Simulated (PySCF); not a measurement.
# One shape, several levels: [InH4]− (SMILES [H][In-]([H])([H])[H])

We compute a comparison of 6 runs (PBE/STO-3G, SVWN5/STO-3G, wB97X-V/STO-3G, UMP2/STO-3G, CCSDTQ/STO-3G, UCCSD(T)/STO-3G) of [InH4]−. Input form: a Python script.

Program for the calculation: PySCF 2.14.0.

5 further runs of the same task are left out: 1 that didn't finish, 4 set aside as unsound or not needed.

### Step 1. The molecule

The species is [InH4]− (5 atoms), meant as a singlet with charge -1. SMILES: `[H][In-]([H])([H])[H]`. The In1–H3 distance was set to 2.524 Å, away from the relaxed value. At this shape a bond of the SMILES string is far longer than usual.

Bond lengths: In1–H2 1.402 Å, In1–H4 1.402 Å, In1–H5 1.402 Å. Angles: H2–In1–H4 136.1°, H2–In1–H5 136.1°, H4–In1–H5 63.9°.

### Step 2. The energy at PBE/STO-3G (run 1)

Input file calc.py:

```python
from pyscf import gto, dft

mol = gto.M(
    atom='''
In    -2.117111     0.026333    -0.094664
H     -1.057674    -0.032796     2.332859
H      2.646486    -0.032919     0.118335
H     -3.953982     1.473051    -1.340371
H     -3.986164    -1.328336    -1.394833
''',
    basis='sto-3g',
    unit='bohr',
    max_memory=1860,
    charge=-1,
    verbose=3,
)

calc0 = dft.RKS(mol, xc='pbe')
calc0.grids.level = 5
calc0.conv_tol = 1e-10
calc0.kernel()
if not calc0.converged:
    calc0 = calc0.newton().run(calc0.mo_coeff, calc0.mo_occ)

e_final = calc0.e_tot
print('Final energy', e_final)
```

Started as:

```
$ OMP_NUM_THREADS=1 python calc.py
```

Standard output:

```text
converged SCF energy = -5686.3744990741
Final energy -5686.3744990741025
```

Wall time 4.2 s (1 thread of Arm Neoverse V1, shared host); peak memory 0.24 GiB.

### Step 3. The energy at SVWN5/STO-3G (run 2)

Input file input.xyz:

```xyz
5
H4In
In    -1.120327     0.013935    -0.050094
H     -0.559697    -0.017355     1.234496
H      1.400460    -0.017420     0.062620
H     -2.092357     0.779505    -0.709294
H     -2.109387    -0.702925    -0.738114
```

Input file run.py:

```python
from pyscf import gto, dft

molecule = gto.M(
    atom='input.xyz',
    spin=0,
    verbose=4,
    max_memory=1860,
    basis='sto-3g',
    charge=-1,
)

ks = dft.RKS(molecule)
ks.xc = 'svwn'
ks.grids.level = 5
ks.conv_tol = 1e-10
ks.kernel()
if not ks.converged:
    ks = ks.newton().run(ks.mo_coeff, ks.mo_occ)

e_final = ks.e_tot
print('E(%s) = %.9f' % ('SVWN5', e_final))
```

Started as:

```
$ OMP_NUM_THREADS=1 python run.py
```

Standard output:

```text
PySCF version 2.14.0

[... 77 lines left out ...]
converged SCF energy = -5681.32900326055
E(SVWN5) = -5681.329003261
```

It took 2.7 s on 1 thread of Arm Neoverse V1, shared host; peak memory 0.15 GiB.

Run 3 isn't shown in full; the table further down has it.

### Step 4. A single-point energy at UMP2/STO-3G (run 4)

Input file input.py:

```python
from pyscf import gto, mp

molecule = gto.Mole()
molecule.atom = '''
In    -1.120327     0.013935    -0.050094
H     -0.559697    -0.017355     1.234496
H      1.400460    -0.017420     0.062620
H     -2.092357     0.779505    -0.709294
H     -2.109387    -0.702925    -0.738114
'''
molecule.verbose = 3
molecule.charge = -1
molecule.spin = 0
molecule.basis = 'sto-3g'
molecule.max_memory = 1860
molecule.build()

calc0 = molecule.UHF()
calc0.conv_tol = 1e-10
calc0.kernel()
if not calc0.converged:
    calc0 = calc0.newton().run(calc0.mo_coeff, calc0.mo_occ)
for _ in range(3):
    mo, _, stable, _ = calc0.stability(return_status=True)
    if stable:
        break
    calc0.kernel(calc0.make_rdm1(mo, calc0.mo_occ))

pt = mp.MP2(calc0, frozen=18).run()
etot = pt.e_tot
print('E(%s) = %.9f' % ('MP2', etot))
```

Started as:

```
$ OMP_NUM_THREADS=1 python input.py
```

Standard output:

```text
converged SCF energy = -5684.79911373288  <S^2> = 1.3820056e-12  2S+1 = 1
<class 'pyscf.scf.uhf.UHF'> wavefunction has an internal instability
converged SCF energy = -5684.81121324705  <S^2> = 0.50564166  2S+1 = 1.738553
<class 'pyscf.scf.uhf.UHF'> wavefunction is stable in the internal stability analysis
E(UMP2) = -5684.85431258205  E_corr = -0.0430993350005445
E(SCS-UMP2) = -5684.85995524308  E_corr = -0.0487419960297786
E(MP2) = -5684.854312582
```

Wall time 1.2 s (1 thread of Arm Neoverse V1, shared host); peak memory 0.12 GiB.

Run 5 isn't shown in full; the table further down has it.

### Step 5. A single-point energy at UCCSD(T)/STO-3G (run 6)

Input file calc.py:

```python
from pyscf import gto, scf, cc

molecule = gto.M(
    atom='''
In  -1.120327   0.013935  -0.050094
H   -0.559697  -0.017355   1.234496
H    1.400460  -0.017420   0.062620
H   -2.092357   0.779505  -0.709294
H   -2.109387  -0.702925  -0.738114
''',
    max_memory=1860,
    verbose=4,
    basis='sto-3g',
    charge=-1,
)

myscf = scf.UHF(molecule)
myscf.conv_tol = 1e-10
myscf.kernel()
if not myscf.converged:
    myscf = myscf.newton().run(myscf.mo_coeff, myscf.mo_occ)
for _ in range(3):
    mo, _, stable, _ = myscf.stability(return_status=True)
    if stable:
        break
    myscf.kernel(myscf.make_rdm1(mo, myscf.mo_occ))

mycc = cc.CCSD(myscf, frozen=18)
mycc.kernel()
e_t = mycc.ccsd_t()
etot = mycc.e_tot + e_t
print('Final energy', etot)
```

Started as:

```
$ OMP_NUM_THREADS=1 python calc.py
```

Standard output:

```text
PySCF version 2.14.0

[... 93 lines left out ...]
converged SCF energy = -5684.79911373288  <S^2> = 1.3820056e-12  2S+1 = 1
[... 68 lines left out ...]
converged SCF energy = -5684.81121324705  <S^2> = 0.50564166  2S+1 = 1.738553
[... 14 lines left out ...]
Init t2, MP2 energy = -0.043099334974918
[... 16 lines left out ...]
UCCSD converged
[... 2 lines left out ...]
Final energy -5684.895376237545
```

It took 1.4 s on 1 thread of Arm Neoverse V1, shared host; peak memory 0.12 GiB.

### Step 6. Overview of the runs

| run | level | nlc grid | integration grid | energy (Eh) | HOMO energy (eV) | LUMO energy (eV) | HOMO–LUMO gap (eV) | wall time |
| --- | --- | --- | --- | --- | --- | --- | --- | --- |
| 1 | PBE/STO-3G | – | 5 | -5686.374499 | 4.86 | 8.67 | 3.80 | 4.2 s |
| 2 | SVWN5/STO-3G | – | 5 | -5681.329003 | 4.90 | 8.62 | 3.72 | 2.7 s |
| 3 | wB97X-V/STO-3G | 1 | 5 | -5686.677381 | 1.73 | 11.88 | 10.15 | 17 s |
| 4 | UMP2/STO-3G | – | – | -5684.854313 | 3.08 | 14.27 | 11.19 | 1.2 s |
| 5 | CCSDTQ/STO-3G | – | – | -5684.896095 | 1.91 | 13.55 | 11.64 | 16 s |
| 6 | UCCSD(T)/STO-3G | – | – | -5684.895376 | 3.08 | 14.27 | 11.19 | 1.4 s |

### Step 7. Summary of results

| quantity | value |
| --- | --- |
| run 6: total energy | -5684.89538 Eh |
| run 6: HOMO energy (Hartree–Fock orbitals) | 3.08 eV |
| run 6: LUMO energy (Hartree–Fock orbitals) | 14.27 eV |
| run 6: HOMO–LUMO gap (to an unbound level, set by the basis) | 11.19 eV |
| run 6: correlation energy (18 core orbitals frozen) | -84.2 mEh |
| run 6: (T) correction | -1.54 mEh |
| run 6: ⟨S²⟩ of the reference determinant | 0.506 |
| run 6: T1 diagnostic | 0.063 |

Over runs 1, 2, 3 the HOMO–LUMO gap runs from 3.72 eV (SVWN5/STO-3G) to 10.15 eV (wB97X-V/STO-3G). The empty levels of an anion lie above zero and hang on the basis. Totals of different functionals can't be ranked against each other. In runs 1, 2, 3, 4, 5, 6 the HOMO lies above zero, so the outermost electron may be held by the basis alone. In runs 1, 2, 3, 4, 5, 6 the basis is minimal, so the values are rough. In runs 1, 2, 3, 4, 5, 6 relativity is left out where basis or elements ask for it. Spin contamination of the reference: run 4 ⟨S²⟩ = 0.51, run 6 ⟨S²⟩ = 0.51. All runs together took 42 s, the longest 17 s.
